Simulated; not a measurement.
# Cu12CO slab, Cu12 slab: relaxing the atoms and phonons, part 2 of 2

The task, for Cu12CO slab, Cu12 slab: 3 runs in a chain (relaxing the atoms and phonons).

DFT PBE, scalar-relativistic, plane waves, PAW. Earlier steps stand in the parts before.

## 4. Relaxing the atoms: Cu12 slab

File input.yaml:

```yaml
crystal:
  lattice:
    - [4.4274527101, 0.0, 0.0]
    - [2.213726355, 3.834286521, 0.0]
    - [0.0, 0.0, 24.2613636694]
  atoms:
    - { symbol: Cu, position: [0.0008723832, 0.6657942835, 0.4569867289] }
    - { symbol: Cu, position: [0.3342057165, 0.9991276168, 0.4569867289] }
    - { symbol: Cu, position: [0.0026449869, 0.3342057165, 0.5430132711] }
    - { symbol: Cu, position: [0.3324609502, 0.3359783202, 0.3709601868] }
    - { symbol: Cu, position: [0.6675390498, 0.3324609502, 0.4569867289] }
    - { symbol: Cu, position: [0.3359783202, 0.6675390498, 0.5430132711] }
    - { symbol: Cu, position: [0.3324609502, 0.3359783202, 0.6290398132] }
    - { symbol: Cu, position: [0.6657942835, 0.6693116535, 0.3709601868] }
    - { symbol: Cu, position: [0.6657942835, 0.6693116535, 0.6290398132] }
    - { symbol: Cu, position: [0.6693116535, 0.0008723832, 0.5430132711] }
    - { symbol: Cu, position: [0.9991276168, 0.0026449869, 0.3709601868] }
    - { symbol: Cu, position: [0.9991276168, 0.0026449869, 0.6290398132] }
scf:
  occupations: { method: gaussian, width: 0.1 }
output:
  forces: true
hamiltonian:
  xc: pbe
kpoints:
  mp_grid: { grid: [7, 7, 1] }
efield:
  axis: 3
  dipole_correction: true
relax:
  f_tol: 0.02
  max_steps: 80
  constraints: [{ sites: [0, 1, 3, 4, 7, 10] }]
```

Started as:

```bash
dft run input.yaml --threads 8 --pin off --max-ram 12288MiB --backend cpu --events-out ev --progress --plain --runs-dir out
```

The program printed:

```text
Warning: RAYON_NUM_THREADS=8 ignored (pool sized by the plan → 8); use --threads N
Engine: dft, x86_64-unknown-linux-gnu
Pseudopotentials: kind: paw
Pseudopotential: Cu, paw, valence charge 19, recommended cutoff 420 eV (normal), Cu.paw
Functional definition: PBE
  parameter kappa = 0.804
  parameter beta = 0.06672455060314922
  exchange = pbe_x(kappa = kappa, mu = beta*pi^2/3)
  correlation = pbe_c(beta = beta)
Crystal: 12 atoms, lattice volume = 411.864 Å³
Basis set: ecut = 420 eV, 8115 PW (Γ), exchange–correlation on 60×60×360 points (8 copies of the dense FFT grid, shifted against one another)
Bands: 137, of which v1, the nominal top of the filled ones, is band 114 counted from 1 (113 counted from 0)
Symmetry: 3 space group operations
Space group: P1 (ITA 1), of the structure as read, at distance tolerance 7.4e-5 Å
k-points: 25 of 49 (time reversal used)
Non-local potential: Cu, projectors of the file, l = 0: 3, l = 1: 2, l = 2: 3, l = 3: 1
PAW form: soft (Blöchl's): semilocal exchange-correlation on the pseudo side does not see the compensation charge
PAW one-centre angular grid: Cu, 590 points (default); XC on 64 Gauss nodes
Initial density: superposition of atomic densities (neutral atoms: chi_scale 0, normalization atom), corrected by the library's trained network
Initial wavefunctions: pseudopotential atomic-orbital guess
Functional: x = pbe(κ = 0.804, μ = 0.2195149727645171), c = pbe(β = 0.06672455060314922)
SCF iter   1: F=—  HF=-79499.238052 eV  |F-HF|=—  |Δ(HF+E_count)|=         —  Δρ=1.41e-3  dr2=6.74e-2  ethr=1.77e-3  p=0.000 e·Å  D=7.35e-9 V/Å  ΔV_dip=-0.00 eV  dr2_dipole=5.23e-8  V_vac-E_F(+/−)=4.74/4.74 eV  ⟨swp⟩=7.1  Hψ=14161  notcnv=0  defer=156
efield: sawtooth ramp at fractional position 0.9500 (placed from the atoms, in the widest stretch of the axis that holds none; the zero of the levels goes with the place), width 0.1000; the density the first Hamiltonian is built on has a dipole p = 0.000 e·Å; the dipole correction subtracts the counter field D = 7.35e-9 V/Å, which shifts the + side's vacuum level by -0.00 eV against the − side's; the planar-averaged density in the ramp window peaks in size at 4.2e-5 e/Å³
preconditioner: auto → LDOS  [metal: Δε(μ)=0.054 eV  Ē_g=8.196 eV  σ=0.100 eV  W_gap=0.28  n_scr=108 (ndim 8)  ℏωp=21.0 eV  f_vac=0.614  D(μ)=7.54/eV (n_scr^D=56)  β→1.0]
SCF iter   2: F=—  HF=-79499.254664 eV  |F-HF|=—  |Δ(HF+E_count)|=   1.66e-2  Δρ=3.58e-3  dr2=4.51e-2  ethr=2.96e-5  p=-0.000 e·Å  D=-3.31e-6 V/Å  ΔV_dip=0.00 eV  dr2_dipole=3.72e-9  V_vac-E_F(+/−)=4.83/4.83 eV  ⟨swp⟩=2.3  Hψ=6833  notcnv=0  defer=354
SCF iter   3: F=—  HF=-79499.248845 eV  |F-HF|=—  |Δ(HF+E_count)|=   5.82e-3  Δρ=6.20e-4  dr2=4.67e-3  ethr=1.98e-5  p=-0.000 e·Å  D=-1.85e-6 V/Å  ΔV_dip=0.00 eV  dr2_dipole=1.32e-9  V_vac-E_F(+/−)=4.81/4.81 eV  ⟨swp⟩=2.0  Hψ=4582  notcnv=0  defer=354
SCF iter   4: F=—  HF=-79499.249362 eV  |F-HF|=—  |Δ(HF+E_count)|=   5.17e-4  Δρ=1.28e-3  dr2=7.42e-3  ethr=2.05e-6  p=-0.000 e·Å  D=-2.36e-6 V/Å  ΔV_dip=0.00 eV  dr2_dipole=2.10e-7  V_vac-E_F(+/−)=4.82/4.82 eV  ⟨swp⟩=3.3  Hψ=5665  notcnv=0  defer=354
SCF iter   5: F=—  HF=-79499.248809 eV  |F-HF|=—  |Δ(HF+E_count)|=   5.52e-4  Δρ=4.20e-4  dr2=8.16e-4  ethr=2.05e-6  p=-0.000 e·Å  D=-2.56e-6 V/Å  ΔV_dip=0.00 eV  dr2_dipole=5.84e-8  V_vac-E_F(+/−)=4.83/4.83 eV  ⟨swp⟩=2.0  Hψ=4571  notcnv=0  defer=354
SCF iter   6: F=—  HF=-79499.248773 eV  |F-HF|=—  |Δ(HF+E_count)|=   3.63e-5  Δρ=3.18e-4  dr2=2.71e-4  ethr=3.58e-7  p=0.000 e·Å  D=3.05e-6 V/Å  ΔV_dip=-0.00 eV  dr2_dipole=5.23e-8  V_vac-E_F(+/−)=4.84/4.84 eV  ⟨swp⟩=2.0  Hψ=4613  notcnv=0  defer=354
SCF iter   7: F=—  HF=-79499.248745 eV  |F-HF|=—  |Δ(HF+E_count)|=   2.77e-5  Δρ=7.59e-5  dr2=3.46e-5  ethr=1.19e-7  p=-0.000 e·Å  D=-5.68e-7 V/Å  ΔV_dip=0.00 eV  dr2_dipole=6.80e-10  V_vac-E_F(+/−)=4.84/4.84 eV  ⟨swp⟩=2.0  Hψ=4577  notcnv=0  defer=354
SCF iter   8: F=-79499.248762 eV  HF=-79499.248761 eV  |F-HF|=1.41e-6  |Δ(HF+E_count)|=   1.55e-5  Δρ=2.54e-5  dr2=1.42e-6  ethr=4.39e-9  p=0.000 e·Å  D=1.09e-6 V/Å  ΔV_dip=-0.00 eV  dr2_dipole=6.36e-9  V_vac-E_F(+/−)=4.85/4.85 eV  ⟨swp⟩=5.1  Hψ=12643  notcnv=0
SCF 1 converged in 8 iterations: F = -79499.248762 eV  dr2 = 1.42e-6
relax step   1: F+E_penalty+E_count = -79499.24876227 eV  Δ(F+E_penalty+E_count) = +0.000e0 eV  max|allowed force component| = 1.691e-2 eV/Å  Δτ_max = 0.0000 Å  (8 SCF iters, dr2 threshold 1.00e-5 eV, accepted)
Initial density: handed on by an earlier stage of this run
Initial wavefunctions: those handed on with the density
iter 1 solved again at ethr=6.20e-10 eV; its pass at ethr=3.10e-3 eV (dr2=1.41e-6 eV) is discarded
SCF iter   1: F=—  HF=-79499.248797 eV  |F-HF|=—  |Δ(HF+E_count)|=         —  Δρ=2.54e-5  dr2=1.41e-6  ethr=6.20e-10  p=0.000 e·Å  D=1.09e-6 V/Å  ΔV_dip=-0.00 eV  dr2_dipole=6.06e-9  V_vac-E_F(+/−)=4.85/4.85 eV  ⟨swp⟩=1.0  Hψ=8384  notcnv=0  defer=294
efield: sawtooth ramp at fractional position 0.9500 (handed on by an earlier solve), width 0.1000; the density the first Hamiltonian is built on has a dipole p = 0.000 e·Å; the dipole correction subtracts the counter field D = 1.09e-6 V/Å, which shifts the + side's vacuum level by -0.00 eV against the − side's; the planar-averaged density in the ramp window peaks in size at 2.7e-5 e/Å³
preconditioner: auto → LDOS  [metal: Δε(μ)=0.003 eV  Ē_g=8.267 eV  σ=0.100 eV  W_gap=0.02  n_scr=108 (ndim 8)  ℏωp=21.0 eV  f_vac=0.613  D(μ)=8.05/eV (n_scr^D=56)  β→1.0]
SCF iter   2: F=—  HF=-79499.248766 eV  |F-HF|=—  |Δ(HF+E_count)|=   3.11e-5  Δρ=6.82e-5  dr2=1.12e-5  ethr=6.20e-10  p=-0.000 e·Å  D=-1.42e-6 V/Å  ΔV_dip=0.00 eV  dr2_dipole=7.49e-8  V_vac-E_F(+/−)=4.85/4.85 eV  ⟨swp⟩=2.4  Hψ=5928  notcnv=0  defer=294
SCF iter   3: F=—  HF=-79499.248764 eV  |F-HF|=—  |Δ(HF+E_count)|=   2.01e-6  Δρ=8.56e-6  dr2=1.77e-7  ethr=6.20e-10  p=-0.000 e·Å  D=-8.03e-7 V/Å  ΔV_dip=0.00 eV  dr2_dipole=1.92e-9  V_vac-E_F(+/−)=4.85/4.85 eV  ⟨swp⟩=2.0  Hψ=5876  notcnv=0  defer=294
SCF iter   4: F=—  HF=-79499.248764 eV  |F-HF|=—  |Δ(HF+E_count)|=   6.45e-8  Δρ=9.72e-6  dr2=2.33e-7  ethr=4.39e-11  p=0.000 e·Å  D=2.04e-6 V/Å  ΔV_dip=-0.00 eV  dr2_dipole=1.64e-9  V_vac-E_F(+/−)=4.85/4.85 eV  ⟨swp⟩=5.2  Hψ=12604  notcnv=0
SCF iter   5: F=-79499.248764 eV  HF=-79499.248764 eV  |F-HF|=7.42e-10  |Δ(HF+E_count)|=   2.11e-8  Δρ=1.93e-6  dr2=9.85e-9  ethr=4.39e-11  p=0.000 e·Å  D=4.18e-7 V/Å  ΔV_dip=-0.00 eV  dr2_dipole=3.57e-11  V_vac-E_F(+/−)=4.85/4.85 eV  ⟨swp⟩=3.0  Hψ=11893  notcnv=0
SCF 2 converged in 5 iterations: F = -79499.248764 eV  dr2 = 9.85e-9
relax step   2: F+E_penalty+E_count = -79499.24876355 eV  Δ(F+E_penalty+E_count) = -1.278e-6 eV  max|allowed force component| = 1.691e-2 eV/Å  Δτ_max = 0.0000 Å  (5 SCF iters, accepted)
SCF converged after 5 iterations
Free energy (F): -79499.248764 eV
Harris-Foulkes:  -79499.248764 eV  (|F-HF|=7.42e-10)
Internal energy: -79499.208533 eV  (E = F + TS)
E sigma→0 (E₀):  -79499.228648 eV
Entropy (-TS):   -0.040231 eV (-3.353 meV/atom)
Fermi energy:    2.638383 eV
Dipole field:    D = 0.000006 V/Å  (p = 0.000014 e·Å, saw-weighted, corrected)
Work function:   Φ+ = 4.8461 eV   Φ− = 4.8463 eV
Levels:          The Fermi level and band energies are counted from a zero that moves with the ramp; work functions are not
--- Per-component energies (eV) ---
  E_band       = -7498.270798
  E_kinetic    = 3595.046615
  E_local      = -543265.169499  (includes V_loc(G=0)·N_el)
  E_nonlocal   = 4690.713996
  E_hartree    = 267151.782046
  E_xc         = -1067.589271
  E_vxc        = -1376.997254  (∫ρ·V_xc dr)
  E_paw        = -19967.050459  (= ΣΔE_a)
  E_vpaw       = -5445.420625  (= ΣTr[D̂ρ^β])
  E_aug_tail   = 0.003235  (compensation charges beyond the density's cutoff)
  E_efield     = 0.000000  (sawtooth field / dipole correction)
  E_vefield    = 0.000000  (∫n·V_field dr)
  E_ewald      = 209363.054805
  E_smearing   = -0.040231  (= −TS)
  E_closure    = 0.000000  (closes the sum)
  Σ components = -79499.248764   (vs F -79499.248764, Δ=0.00e0)
--- Forces (eV/Å), atoms counted from 1 ---
  atom   1  Cu     0.00835123     0.01469289     0.00286970
  atom   2  Cu     0.00835123     0.01469289     0.00286970
  atom   3  Cu    -0.01690555    -0.00031905    -0.00286943
  atom   4  Cu    -0.00000574    -0.00973796    -0.01287139
  atom   5  Cu     0.00835123     0.01469289     0.00286970
  atom   6  Cu    -0.01690555    -0.00031905    -0.00286943
  atom   7  Cu     0.00856005    -0.00463583     0.01286104
  atom   8  Cu    -0.00000574    -0.00973796    -0.01287139
  atom   9  Cu     0.00856005    -0.00463583     0.01286104
  atom  10  Cu    -0.01690555    -0.00031905    -0.00286943
  atom  11  Cu    -0.00000574    -0.00973796    -0.01287139
  atom  12  Cu     0.00856005    -0.00463583     0.01286104
  max |Σ_I F_I| component: 3.02e-5 eV/Å
--- Relaxed structure (2 steps of the walk, 2 accepted, 0 SCFs on fresh bases) ---
  F+E_penalty+E_count = -79499.24876355 eV   max|allowed force component| = 1.691e-2 eV/Å
  atoms:
    - { symbol: Cu, position: [0.000872383166666546, 0.6657942835, 0.4569867289] }
    - { symbol: Cu, position: [0.3342057164999999, 0.9991276168333333, 0.4569867289] }
    - { symbol: Cu, position: [0.002644986866666671, 0.3342057165, 0.5430132711] }
    - { symbol: Cu, position: [0.3324609501666666, 0.3359783202, 0.3709601868] }
    - { symbol: Cu, position: [0.6675390498333332, 0.33246095016666666, 0.4569867289] }
    - { symbol: Cu, position: [0.33597832019999996, 0.6675390498333332, 0.5430132711] }
    - { symbol: Cu, position: [0.3324609501666666, 0.3359783202, 0.6290398132] }
    - { symbol: Cu, position: [0.6657942834999999, 0.6693116535333333, 0.3709601868] }
    - { symbol: Cu, position: [0.6657942834999999, 0.6693116535333333, 0.6290398132] }
    - { symbol: Cu, position: [0.6693116535333332, 0.0008723831666666311, 0.5430132711] }
    - { symbol: Cu, position: [0.9991276168333333, 0.002644986866666696, 0.3709601868] }
    - { symbol: Cu, position: [0.9991276168333333, 0.002644986866666696, 0.6290398132] }
```

Run time: 21 s. Hardware: 8 threads of Intel Xeon Platinum 8375C at 2.90GHz (Ice Lake), shared host; peak memory 2.6 GiB.

The steps of the relaxation:

```
step  energy from step 1 (eV/cell)  largest force component (eV/Å)
   1                        0.0000                          0.0169
   2                        0.0000                          0.0169
```

Step 1 is the start.

## 5. Summary of results

The summary covers parts 1 to 2.

| step | system | energy (eV) | gap on the mesh (eV) | time |
| --- | --- | --- | --- | --- |
| 2 | Cu12CO slab | -80316.566 | 0.00 | 86 s |
| 4 | Cu12 slab | -79499.229 | n/a | 21 s |

Totals of different systems or levels have different zeros; only balanced differences at one level mean anything.

```
            quantity                             value
local modes (step 3)  26, 26, 287, 287, 334, 2037 cm⁻¹
```

**Reading.** The modes of step 3 move 2 of the 14 atoms alone, the rest held, so they are local, harmonic estimates and the soft ones are least sound. 
